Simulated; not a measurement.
# TiGa3: one candidate structure

Where does TiGa3 go from the start given, BiF3 (D0_3) type (Fm-3m, No. 225)?

Method: DFT r2SCAN, scalar-relativistic, plane waves, PAW.

### 1 The starting structure

Symmetry: Fm-3m, No. 225, cubic system. Conventional cell: a = 6.450 Å, b = 6.450 Å, c = 6.450 Å, α = 90.00°, β = 90.00°, γ = 90.00°. Around Ti (site symmetry m-3m) lie 8 Ga at 2.79 Å. Ga (site symmetry m-3m) has 8 Ga at 2.79 Å as nearest neighbours. Ga (site symmetry -43m) has 4 Ti at 2.79 Å and 4 Ga at 2.79 Å as nearest neighbours.

Structure file:

```xyz
4
Lattice="0.0000 3.2249 3.2249 3.2249 0.0000 3.2249 3.2249 3.2249 0.0000" Properties=species:S:1:pos:R:3 pbc="T T T"
Ti    0.0000    0.0000    0.0000
Ga    3.2249    3.2249    3.2249
Ga    1.6125    1.6125    1.6125
Ga    4.8374    4.8374    4.8374
```

### 2 A first look at the start

The input, input.yaml:

```yaml
crystal:
  lattice:
    - [0.0, 3.2249159469, 3.2249159469]
    - [3.2249159469, 0.0, 3.2249159469]
    - [3.2249159469, 3.2249159469, 0.0]
  atoms:
    - { symbol: Ti, position: [0.0, 0.0, 0.0] }
    - { symbol: Ga, position: [0.5, 0.5, 0.5] }
    - { symbol: Ga, position: [0.25, 0.25, 0.25] }
    - { symbol: Ga, position: [0.75, 0.75, 0.75] }
basis:
  ecutwfc: 500
kpoints:
  mp_grid: { grid: [6, 6, 6] }
hamiltonian:
  xc: r2scan
scf:
  occupations: { method: gaussian, width: 0.1 }
  lower_state_search: "off"
output:
  forces: true
  stress: true
  eigenvalues: true
```

On the command line:

```bash
dft run input.yaml --threads 1 --pin off --max-ram 2560MiB --backend cpu --events-out ev --progress --plain --runs-dir out
```

What it wrote, shortened:

```text
[...]
SCF converged after 10 iterations
Free energy (F): -13874.540794 eV
[...]
E sigma→0 (E₀):  -13874.526989 eV
Entropy (-TS):   -0.027610 eV (-6.902 meV/atom)
Fermi energy:    12.293951 eV
[...]
--- Forces (eV/Å), atoms counted from 1 ---
  atom   1  Ti    -0.00000000     0.00000000     0.00000000
  atom   2  Ga     0.00000000    -0.00000000     0.00000000
  atom   3  Ga     0.00000000     0.00000000    -0.00000000
  atom   4  Ga     0.00000000     0.00000000    -0.00000000
[...]
--- Stress (GPa, compression-positive) ---
       -0.021735       0.000000      -0.000000
       -0.000000      -0.021735       0.000000
        0.000000       0.000000      -0.021735
  P = ⅓ Tr σ = -0.0217 GPa (-0.217 kbar)
--- Band table (eV; the first three rows and the last of 16) ---
[...]
```

Wall time 7.3 s (1 thread of Intel Xeon Platinum 8259CL at 2.50GHz (Skylake/Cascade Lake), shared host); peak memory 0.61 GiB.

From the probe: pressure 0.0 GPa, largest force 0.00 eV/Å, gap on this mesh none (metal). The gap decides the next run's mesh: 12×12×12 points.

### 3 Relaxing cell and atoms

Changes to input.yaml since step 2:

```diff
@@ -13,3 +13,3 @@
 kpoints:
-  mp_grid: { grid: [6, 6, 6] }
+  mp_grid: { grid: [12, 12, 12] }
 hamiltonian:
@@ -18,3 +18,2 @@
   occupations: { method: gaussian, width: 0.1 }
-  lower_state_search: "off"
 output:
@@ -23 +22,6 @@
   eigenvalues: true
+relax:
+  adjacent_minimum: "off"
+  f_tol: 0.01
+  max_steps: 80
+  cell: { stress_tol: 0.05 }
```

On the command line:

```bash
dft run input.yaml --threads 1 --pin off --max-ram 2560MiB --backend cpu --events-out ev --progress --plain --runs-dir out
```

What it wrote:

```text
Warning: RAYON_NUM_THREADS=1 ignored (pool sized by the plan → 1); use --threads N
Engine: dft, x86_64-unknown-linux-gnu
Pseudopotentials: kind: paw
Pseudopotential: Ti, paw, valence charge 12, recommended cutoff 500 eV (meta_gga), Ti.paw
Pseudopotential: Ga, paw, valence charge 13, recommended cutoff 500 eV (meta_gga), Ga.paw
Functional definition: r2SCAN
  parameter k0 = 0.174
  parameter k1 = 0.065
  parameter a1 = 4.9479
  exchange = r2scan_x(k0 = k0, k1 = k1, a1 = a1)
  correlation = r2scan_c
Crystal: 4 atoms, lattice volume = 67.079 Å³
Basis set: ecut = 500 eV, 1687 PW (Γ), exchange–correlation on 144×144×144 points (64 copies of the dense FFT grid, shifted against one another)
Bands: 31, of which v1, the nominal top of the filled ones, is band 26 counted from 1 (25 counted from 0)
Symmetry: 48 space group operations
Space group: Fm-3m (ITA 225), of the structure as read, at distance tolerance 4.1e-5 Å
k-points: 72 of 1728
Non-local potential: Ti, projectors of the file, l = 0: 3, l = 1: 2, l = 2: 3, l = 3: 1
Non-local potential: Ga, projectors of the file, l = 0: 2, l = 1: 2, l = 2: 3, l = 3: 1
PAW form: soft (Blöchl's): semilocal exchange-correlation on the pseudo side does not see the compensation charge
PAW frozen core: Ti, regenerated for the run's functional (the file was generated under x = pbe(κ = 0.804, μ = 0.2195149727645171), c = pbe(β = 0.06672455060314922))
PAW frozen core: Ga, regenerated for the run's functional (the file was generated under x = pbe(κ = 0.804, μ = 0.2195149727645171), c = pbe(β = 0.06672455060314922))
PAW one-centre angular grid: Ti, 590 points (default); XC on 160 Gauss nodes
PAW one-centre angular grid: Ga, 590 points (default); XC on 160 Gauss nodes
Initial density: superposition of atomic densities (neutral atoms: chi_scale 0, normalization atom), corrected by the library's trained network
Initial wavefunctions: pseudopotential atomic-orbital guess
Functional: x = r2scan, c = r2scan; τ floored in thin density (d = 2e-4 eV/Å³)
SCF iter   1: F=—  HF=-13874.624874 eV  |F-HF|=—  |Δ(HF+E_count)|=         —  Δρ=2.39e-2  dr2=6.10e-1  dr2_τ=1.99e-2  ethr=1.77e-3  ⟨swp⟩=5.4  Hψ=8495  notcnv=0
preconditioner: auto → Kerker (q_TF=auto, 2.606 Å⁻¹)  [metal: Δε(μ)=0.002 eV  Ē_g=14.148 eV  σ=0.100 eV  W_gap=0.01  n_scr=14 (ndim 8)  ℏωp=29.7 eV  f_vac=0.000  D(μ)=3.54/eV (n_scr^D=26)]
SCF iter   2: F=—  HF=-13874.617254 eV  |F-HF|=—  |Δ(HF+E_count)|=   7.62e-3  Δρ=1.70e-2  dr2=2.64e-1  dr2_τ=2.73e-2  ethr=1.20e-3  ⟨swp⟩=2.6  Hψ=4987  notcnv=0  defer=12
SCF iter   3: F=—  HF=-13874.592214 eV  |F-HF|=—  |Δ(HF+E_count)|=   2.50e-2  Δρ=3.54e-3  dr2=3.87e-3  dr2_τ=2.08e-4  ethr=5.17e-4  ⟨swp⟩=2.0  Hψ=2759  notcnv=0  defer=12
SCF iter   4: F=—  HF=-13874.593666 eV  |F-HF|=—  |Δ(HF+E_count)|=   1.45e-3  Δρ=1.92e-3  dr2=2.26e-3  dr2_τ=1.40e-4  ethr=7.59e-6  ⟨swp⟩=3.0  Hψ=4315  notcnv=0  defer=12
SCF iter   5: F=—  HF=-13874.593324 eV  |F-HF|=—  |Δ(HF+E_count)|=   3.42e-4  Δρ=4.48e-4  dr2=1.62e-4  dr2_τ=5.67e-6  ethr=4.44e-6  ⟨swp⟩=2.2  Hψ=3928  notcnv=0  defer=12
SCF iter   6: F=—  HF=-13874.593366 eV  |F-HF|=—  |Δ(HF+E_count)|=   4.16e-5  Δρ=2.94e-4  dr2=1.14e-4  dr2_τ=2.31e-6  ethr=3.18e-7  ⟨swp⟩=2.4  Hψ=3175  notcnv=0  defer=12
SCF iter   7: F=—  HF=-13874.593361 eV  |F-HF|=—  |Δ(HF+E_count)|=   4.98e-6  Δρ=1.26e-4  dr2=1.86e-5  dr2_τ=8.58e-8  ethr=2.24e-7  ⟨swp⟩=1.5  Hψ=2272  notcnv=0  defer=12
SCF iter   8: F=—  HF=-13874.593365 eV  |F-HF|=—  |Δ(HF+E_count)|=   4.52e-6  Δρ=2.46e-5  dr2=4.66e-7  dr2_τ=6.12e-9  ethr=3.64e-8  ⟨swp⟩=1.8  Hψ=2383  notcnv=0  defer=12
SCF iter   9: F=-13874.593365 eV  HF=-13874.593365 eV  |F-HF|=3.41e-8  |Δ(HF+E_count)|=   6.66e-8  Δρ=7.56e-6  dr2=2.50e-8  dr2_τ=7.09e-10  ethr=1.96e-10  ⟨swp⟩=5.7  Hψ=9434  notcnv=0
SCF 1 converged in 9 iterations: F = -13874.593365 eV  dr2 = 2.50e-8
relax step   1: F+E_penalty+E_count = -13874.59336504 eV  Δ(F+E_penalty+E_count) = +0.000e0 eV  max|allowed force component| = 1.041e-17 eV/Å  Δτ_max = 0.0000 Å  P = -0.462 GPa  Ω = 67.079 Å³  (9 SCF iters, dr2 threshold 1.00e-7 eV, accepted)
Crystal: 4 atoms, lattice volume = 66.558 Å³
Initial density: handed on by an earlier stage of this run
Initial wavefunctions: those handed on with the density
iter 1 solved again at ethr=1.93e-6 eV; its pass at ethr=3.10e-3 eV (dr2=9.86e-4 eV) is discarded
SCF iter   1: F=—  HF=-13874.592389 eV  |F-HF|=—  |Δ(HF+E_count)|=         —  Δρ=7.96e-4  dr2=9.58e-4  dr2_τ=8.07e-4  ethr=1.93e-6  ⟨swp⟩=2.0  Hψ=9595  notcnv=0
preconditioner: auto → Kerker (q_TF=auto, 2.610 Å⁻¹)  [metal: Δε(μ)=0.006 eV  Ē_g=13.781 eV  σ=0.100 eV  W_gap=0.03  n_scr=14 (ndim 8)  ℏωp=29.8 eV  f_vac=0.000  D(μ)=5.30/eV (n_scr^D=58)]
SCF iter   2: F=—  HF=-13874.594124 eV  |F-HF|=—  |Δ(HF+E_count)|=   1.74e-3  Δρ=4.69e-4  dr2=1.36e-4  dr2_τ=2.48e-5  ethr=1.88e-6  ⟨swp⟩=2.0  Hψ=2720  notcnv=0
SCF iter   3: F=—  HF=-13874.594115 eV  |F-HF|=—  |Δ(HF+E_count)|=   8.96e-6  Δρ=2.12e-4  dr2=5.88e-5  dr2_τ=7.43e-7  ethr=2.67e-7  ⟨swp⟩=2.0  Hψ=3454  notcnv=0
SCF iter   4: F=—  HF=-13874.594108 eV  |F-HF|=—  |Δ(HF+E_count)|=   6.54e-6  Δρ=1.24e-4  dr2=1.07e-5  dr2_τ=5.43e-7  ethr=1.15e-7  ⟨swp⟩=2.3  Hψ=3018  notcnv=0
SCF iter   5: F=—  HF=-13874.594107 eV  |F-HF|=—  |Δ(HF+E_count)|=   1.12e-6  Δρ=3.19e-5  dr2=6.70e-7  dr2_τ=1.41e-8  ethr=2.09e-8  ⟨swp⟩=2.2  Hψ=2972  notcnv=0
SCF iter   6: F=-13874.594107 eV  HF=-13874.594107 eV  |F-HF|=3.89e-8  |Δ(HF+E_count)|=   2.00e-8  Δρ=8.65e-6  dr2=5.45e-8  dr2_τ=1.53e-9  ethr=7.84e-10  ⟨swp⟩=5.0  Hψ=9461  notcnv=0
SCF 2 converged in 6 iterations: F = -13874.594107 eV  dr2 = 5.45e-8
relax step   2: F+E_penalty+E_count = -13874.59410701 eV  Δ(F+E_penalty+E_count) = -7.420e-4 eV  max|allowed force component| = 2.776e-17 eV/Å  Δτ_max = 0.0000 Å  P = +0.177 GPa  Ω = 66.558 Å³  energy of the carried Pulay correction = +2.714e-4 eV  (6 SCF iters, dr2 threshold 4.00e-7 eV, accepted)
Crystal: 4 atoms, lattice volume = 66.702 Å³
iter 1 solved again at ethr=1.49e-7 eV; its pass at ethr=3.10e-3 eV (dr2=7.62e-5 eV) is discarded
SCF iter   1: F=—  HF=-13874.593976 eV  |F-HF|=—  |Δ(HF+E_count)|=         —  Δρ=2.18e-4  dr2=7.09e-5  dr2_τ=6.20e-5  ethr=1.49e-7  ⟨swp⟩=2.0  Hψ=9203  notcnv=0
preconditioner: auto → Kerker (q_TF=auto, 2.609 Å⁻¹)  [metal: Δε(μ)=0.008 eV  Ē_g=13.797 eV  σ=0.100 eV  W_gap=0.04  n_scr=14 (ndim 8)  ℏωp=29.8 eV  f_vac=0.000  D(μ)=5.27/eV (n_scr^D=58)]
SCF iter   2: F=—  HF=-13874.594112 eV  |F-HF|=—  |Δ(HF+E_count)|=   1.35e-4  Δρ=1.26e-4  dr2=9.85e-6  dr2_τ=1.82e-6  ethr=1.39e-7  ⟨swp⟩=2.0  Hψ=2718  notcnv=0
SCF iter   3: F=—  HF=-13874.594111 eV  |F-HF|=—  |Δ(HF+E_count)|=   7.43e-7  Δρ=5.61e-5  dr2=4.11e-6  dr2_τ=5.26e-8  ethr=1.93e-8  ⟨swp⟩=2.0  Hψ=3387  notcnv=0
SCF iter   4: F=—  HF=-13874.594111 eV  |F-HF|=—  |Δ(HF+E_count)|=   4.72e-7  Δρ=3.45e-5  dr2=8.48e-7  dr2_τ=4.20e-8  ethr=8.05e-9  ⟨swp⟩=2.2  Hψ=2840  notcnv=0
SCF iter   5: F=-13874.594111 eV  HF=-13874.594111 eV  |F-HF|=2.08e-8  |Δ(HF+E_count)|=   8.69e-8  Δρ=8.70e-6  dr2=4.52e-8  dr2_τ=1.17e-9  ethr=1.54e-10  ⟨swp⟩=3.0  Hψ=8482  notcnv=0
SCF 3 converged in 5 iterations: F = -13874.594111 eV  dr2 = 4.52e-8
relax step   3: F+E_penalty+E_count = -13874.59411054 eV  Δ(F+E_penalty+E_count) = -3.530e-6 eV  max|allowed force component| = 2.342e-17 eV/Å  Δτ_max = 0.0000 Å  P = -0.002 GPa  Ω = 66.702 Å³  energy of the carried Pulay correction = +1.964e-4 eV  (5 SCF iters, dr2 threshold 7.84e-8 eV, accepted)
Initial wavefunctions: pseudopotential atomic-orbital guess (no wavefunctions were taken with the density)
iter 1 solved again at ethr=1.46e-9 eV; its pass at ethr=3.10e-3 eV (dr2=7.46e-7 eV) is discarded
SCF iter   1: F=—  HF=-13874.593923 eV  |F-HF|=—  |Δ(HF+E_count)|=         —  Δρ=1.55e-5  dr2=6.58e-8  dr2_τ=5.49e-8  ethr=1.46e-9  ⟨swp⟩=3.4  Hψ=14901  notcnv=0
preconditioner: auto → Kerker (q_TF=auto, 2.609 Å⁻¹)  [metal: Δε(μ)=0.008 eV  Ē_g=13.793 eV  σ=0.100 eV  W_gap=0.04  n_scr=14 (ndim 8)  ℏωp=29.8 eV  f_vac=0.000  D(μ)=5.28/eV (n_scr^D=58)]
SCF iter   2: F=—  HF=-13874.593923 eV  |F-HF|=—  |Δ(HF+E_count)|=   3.64e-8  Δρ=1.02e-5  dr2=4.66e-8  dr2_τ=3.97e-9  ethr=1.29e-10  ⟨swp⟩=2.0  Hψ=4026  notcnv=0
SCF iter   3: F=—  HF=-13874.593923 eV  |F-HF|=—  |Δ(HF+E_count)|=   1.15e-8  Δρ=5.69e-6  dr2=1.36e-8  dr2_τ=9.29e-10  ethr=9.13e-11  ⟨swp⟩=1.9  Hψ=2401  notcnv=0
SCF iter   4: F=—  HF=-13874.593923 eV  |F-HF|=—  |Δ(HF+E_count)|=   2.29e-9  Δρ=1.46e-6  dr2=3.19e-9  dr2_τ=5.11e-11  ethr=2.68e-11  ⟨swp⟩=2.0  Hψ=4088  notcnv=0
SCF iter   5: F=—  HF=-13874.593923 eV  |F-HF|=—  |Δ(HF+E_count)|=  6.08e-10  Δρ=6.43e-7  dr2=2.77e-10  dr2_τ=8.98e-12  ethr=6.26e-12  ⟨swp⟩=2.0  Hψ=3631  notcnv=0
SCF iter   6: F=-13874.593923 eV  HF=-13874.593923 eV  |F-HF|=1.09e-11  |Δ(HF+E_count)|=  1.55e-10  Δρ=2.10e-7  dr2=2.38e-11  dr2_τ=9.35e-13  ethr=1.00e-12  ⟨swp⟩=3.0  Hψ=9090  notcnv=0
SCF 4 converged in 6 iterations: F = -13874.593923 eV  dr2 = 2.38e-11
relax step   4: F+E_penalty+E_count = -13874.59392295 eV  Δ(F+E_penalty+E_count) = +1.876e-4 eV  max|allowed force component| = 3.123e-17 eV/Å  Δτ_max = 0.0000 Å  P = -0.005 GPa  Ω = 66.702 Å³  stress off target by 4.55e-3 GPa  SCF on the basis re-selected at this cell (its energy is not comparable with the rows above)  (6 SCF iters)
basis re-selected at this cell: Δ(F+E_penalty+E_count) = +1.876e-4 eV, ΔP = -0.003 GPa vs the last step (what re-selecting the basis moved, of the pressure what is left beyond the Pulay correction that the steps carried, after the strain that the cell walked since its last selection, with what the two solves' SCF thresholds leave and, on support functions, any second-order correction that the steps lacked; it is no measure of the basis error at this ecutwfc). This SCF's stress stands 4.55e-3 GPa from its target on what of the cell is left free (relax.cell.stress_tol is 5.00e-2 GPa) and its largest allowed force component is 3.12e-17 eV/Å (relax.f_tol is 1.00e-2 eV/Å): within both
SCF converged after 6 iterations
Free energy (F): -13874.593923 eV
Harris-Foulkes:  -13874.593923 eV  (|F-HF|=1.09e-11)
Internal energy: -13874.567523 eV  (E = F + TS)
E sigma→0 (E₀):  -13874.580723 eV
Entropy (-TS):   -0.026400 eV (-6.600 meV/atom)
Fermi energy:    12.399687 eV
--- Per-component energies (eV) ---
  E_band       = -223.283785
  E_kinetic    = 618.734852
  E_local      = -5884.219160  (includes V_loc(G=0)·N_el)
  E_nonlocal   = 1284.235751
  E_hartree    = 2747.828254
  E_xc         = -281.322020
  E_vxc        = -314.420314  (∫ρ·V_xc dr)
  E_paw        = -7061.418534  (= ΣΔE_a)
  E_vpaw       = -1442.767197  (= ΣTr[D̂ρ^β])
  E_aug_tail   = -0.000041  (compensation charges beyond the density's cutoff)
  E_vtau       = 19.496136  (kinetic-family band-sum trace: ∫τ·v_τ [+ j·A + Jᵃ·Aᵃ] dr)
  E_ewald      = -5296.193958
  E_core_change = -2.212667  (= ΣΔE_core)
  E_smearing   = -0.026400  (= −TS)
  E_closure    = -0.000000  (closes the sum)
  Σ components = -13874.593923   (vs F -13874.593923, Δ=0.00e0)
--- Forces (eV/Å), atoms counted from 1 ---
  atom   1  Ti     0.00000000    -0.00000000    -0.00000000
  atom   2  Ga     0.00000000    -0.00000000     0.00000000
  atom   3  Ga    -0.00000000    -0.00000000    -0.00000000
  atom   4  Ga     0.00000000     0.00000000     0.00000000
  max |Σ_I F_I| component: 9.25e-18 eV/Å
--- Stress (GPa, compression-positive) ---
       -0.004550       0.000000       0.000000
        0.000000      -0.004550       0.000000
        0.000000       0.000000      -0.004550
  P = ⅓ Tr σ = -0.0045 GPa (-0.045 kbar)
--- Band table (eV; the first three rows and the last of 72) ---
  k-point 0: bands = ["-47.4122", "-22.6449", "-22.6449", "-22.6449", "-3.4683", "-3.4683", "-3.4408", "-3.4408", "-3.4408", "-3.2080", "-3.2080", "-3.2080", "-3.1263", "-3.1263", "-3.0373", "-3.0373", "-3.0373", "-2.9964", "-2.9964", "0.3501", "9.7936", "9.7936", "9.7936", "10.3704", "12.5404", "12.5404", "12.6883", "12.6883", "12.6883", "12.8626", "16.3108"]
  k-point 1: bands = ["-47.4122", "-22.6454", "-22.6449", "-22.6449", "-3.4642", "-3.4642", "-3.4433", "-3.4430", "-3.4430", "-3.2050", "-3.2050", "-3.2018", "-3.1258", "-3.1258", "-3.0422", "-3.0394", "-3.0394", "-2.9985", "-2.9985", "0.4327", "8.9545", "9.7884", "9.7884", "10.9772", "11.9231", "12.0677", "12.0677", "13.2611", "13.2611", "13.9485", "15.4701"]
  k-point 2: bands = ["-47.4121", "-22.6467", "-22.6451", "-22.6451", "-3.4529", "-3.4529", "-3.4491", "-3.4487", "-3.4487", "-3.1964", "-3.1964", "-3.1848", "-3.1247", "-3.1247", "-3.0573", "-3.0453", "-3.0453", "-3.0043", "-3.0043", "0.6798", "7.7904", "9.7551", "9.7551", "10.7528", "11.7088", "11.7088", "12.4642", "13.8939", "13.8939", "13.9482", "15.2206"]
  k-point 71: bands = ["-47.4118", "-22.6498", "-22.6498", "-22.6475", "-3.4721", "-3.4699", "-3.4699", "-3.4140", "-3.3772", "-3.1893", "-3.1709", "-3.1709", "-3.1373", "-3.1110", "-3.0752", "-3.0752", "-3.0475", "-3.0475", "-3.0009", "4.5161", "4.8460", "4.8460", "7.2019", "11.2138", "11.2138", "12.4818", "12.6626", "13.4974", "14.5293", "15.4481", "15.4481"]
--- Relaxed structure (3 steps of the walk, 3 accepted, 1 SCFs on fresh bases) ---
  F+E_penalty+E_count = -13874.59392295 eV   max|allowed force component| = 3.123e-17 eV/Å   (the final SCF, on the basis selected at the relaxed cell)
  cell:  # Å, volume = 66.7015 Å³
    - [-9.553822561679226e-36, 3.2188583847942516, 3.2188583847942516]
    - [3.2188583847942516, -3.821529024671692e-34, 3.2188583847942516]
    - [3.2188583847942516, 3.2188583847942516, -1.3693812338406899e-34]
  atoms:
    - { symbol: Ti, position: [-1.534512702304291e-34, 1.0179864148497397e-34, 1.0648373125827268e-34] }
    - { symbol: Ga, position: [0.5, 0.5, 0.5] }
    - { symbol: Ga, position: [0.25, 0.25, 0.25] }
    - { symbol: Ga, position: [0.75, 0.75, 0.75] }
```

Wall time 72 s (1 thread of Intel Xeon Platinum 8259CL at 2.50GHz (Skylake/Cascade Lake), shared host); peak memory 0.73 GiB.

Relaxation path:

| step | E - E(step 1) (eV/cell) | largest force component (eV/Å) | pressure (GPa) | volume (Å³) |
| --- | --- | --- | --- | --- |
| 1 | 0.0000 | 0.0000 | -0.46 | 67.08 |
| 2 | -0.0007 | 0.0000 | 0.18 | 66.56 |
| 3 | -0.0007 | 0.0000 | 0.00 | 66.70 |
| 4 | -0.0006 | 0.0000 | 0.00 | 66.70 |

Step 1 is the start. Step 4 repeats the geometry before it on a plane-wave basis chosen anew for that cell, so its energy need not be comparable with the rows above.

Lengths and angles in the start's conventional setting:

|  | before | after | change |
| --- | --- | --- | --- |
| a (Å) | 6.450 | 6.438 | -0.2 % |
| b (Å) | 6.450 | 6.438 | -0.2 % |
| c (Å) | 6.450 | 6.438 | -0.2 % |
| volume (Å³/atom) | 16.77 | 16.68 | -0.6 % |
| shortest distance (Å) | 2.793 | 2.788 | -0.2 % |
| space group (0.01 Å) | Fm-3m | Fm-3m | same |

The run keeps the 48 symmetry operations of the start, so it could not have lowered the symmetry.

### 4 Changed: ecutwfc left out

The input, input.yaml:

```yaml
crystal:
  lattice:
    - [0.0, 3.2188583848, 3.2188583848]
    - [3.2188583848, 0.0, 3.2188583848]
    - [3.2188583848, 3.2188583848, 0.0]
  atoms:
    - { symbol: Ti, position: [0.0, 0.0, 0.0] }
    - { symbol: Ga, position: [0.5, 0.5, 0.5] }
    - { symbol: Ga, position: [0.25, 0.25, 0.25] }
    - { symbol: Ga, position: [0.75, 0.75, 0.75] }
kpoints:
  mp_grid: { grid: [12, 12, 12] }
hamiltonian:
  xc: r2scan
scf:
  occupations: { method: gaussian, width: 0.1 }
output:
  forces: true
  eigenvalues: true
  stress: true
```

On the command line:

```bash
dft run input.yaml --threads 1 --pin off --max-ram 2560MiB --backend cpu --events-out ev --progress --plain --runs-dir out
```

What it wrote, shortened:

```text
Warning: RAYON_NUM_THREADS=1 ignored (pool sized by the plan → 1); use --threads N
[...]
[... 4 set-up lines as earlier in the session ...]
[...]
Crystal: 4 atoms, lattice volume = 66.702 Å³
Basis set: ecut = 500 eV, 1687 PW (Γ), exchange–correlation on 144×144×144 points (64 copies of the dense FFT grid, shifted against one another)
Bands: 31, of which v1, the nominal top of the filled ones, is band 26 counted from 1 (25 counted from 0)
[... 2 set-up lines as earlier in the session ...]
k-points: 72 of 1728
[...]
SCF iter   1: F=—  HF=-13874.624508 eV  |F-HF|=—  |Δ(HF+E_count)|=         —  Δρ=2.39e-2  dr2=6.06e-1  dr2_τ=1.98e-2  ethr=1.77e-3  ⟨swp⟩=5.4  Hψ=8515  notcnv=0
[...]
SCF iter   9: F=-13874.593923 eV  HF=-13874.593923 eV  |F-HF|=3.67e-8  |Δ(HF+E_count)|=   6.82e-8  Δρ=7.34e-6  dr2=2.30e-8  dr2_τ=5.54e-10  ethr=1.96e-10  ⟨swp⟩=5.6  Hψ=9263  notcnv=0
[...]
SCF converged after 9 iterations
Free energy (F): -13874.593923 eV
[...]
E sigma→0 (E₀):  -13874.580724 eV
Entropy (-TS):   -0.026398 eV (-6.600 meV/atom)
Fermi energy:    12.399667 eV
[...]
--- Forces (eV/Å), atoms counted from 1 ---
  atom   1  Ti    -0.00000000     0.00000000    -0.00000000
  atom   2  Ga     0.00000000    -0.00000000     0.00000000
  atom   3  Ga     0.00000000     0.00000000     0.00000000
  atom   4  Ga     0.00000000     0.00000000     0.00000000
[...]
--- Stress (GPa, compression-positive) ---
       -0.004498       0.000000       0.000000
        0.000000      -0.004498       0.000000
       -0.000000       0.000000      -0.004498
  P = ⅓ Tr σ = -0.0045 GPa (-0.045 kbar)
--- Band table (eV; the first three rows and the last of 72) ---
[...]
```

Wall time 20 s (1 thread of Intel Xeon Platinum 8259CL at 2.50GHz (Skylake/Cascade Lake), shared host); peak memory 0.68 GiB.

| run | ending | energy change | pressure (GPa) | gap (eV) | force (eV/Å) | cycles | time |
| --- | --- | --- | --- | --- | --- | --- | --- |
| step 3 | converged | 0 | 0.0 | 0.00 | 0.00 | - | 72 s |
| variant | converged | 0.0 meV/atom | 0.0 | 0.00 | 0.00 | 9 | 20 s |

The changed keys (ecutwfc) make no visible difference here (energy 0.0 meV/atom).

### 5 Results

Formation energies count from the elements, computed with the same settings in runs not shown here.

| quantity | value |
| --- | --- |
| cell (conventional) | a = 6.438 Å, b = 6.438 Å, c = 6.438 Å, α = 90.00°, β = 90.00°, γ = 90.00° |
| space group | Fm-3m (No. 225) |
| volume | 16.68 Å³/atom |
| gap on the mesh | none (metal) |
| formation energy from the elements | +0.148 eV/atom |

In words: The space group stayed Fm-3m, and from the first guess the volume went from 16.77 to 16.68 Å³/atom. The formation energy of +0.15 eV/atom is positive, so the elements lie lower than this structure; another structure of the compound can lie lower.
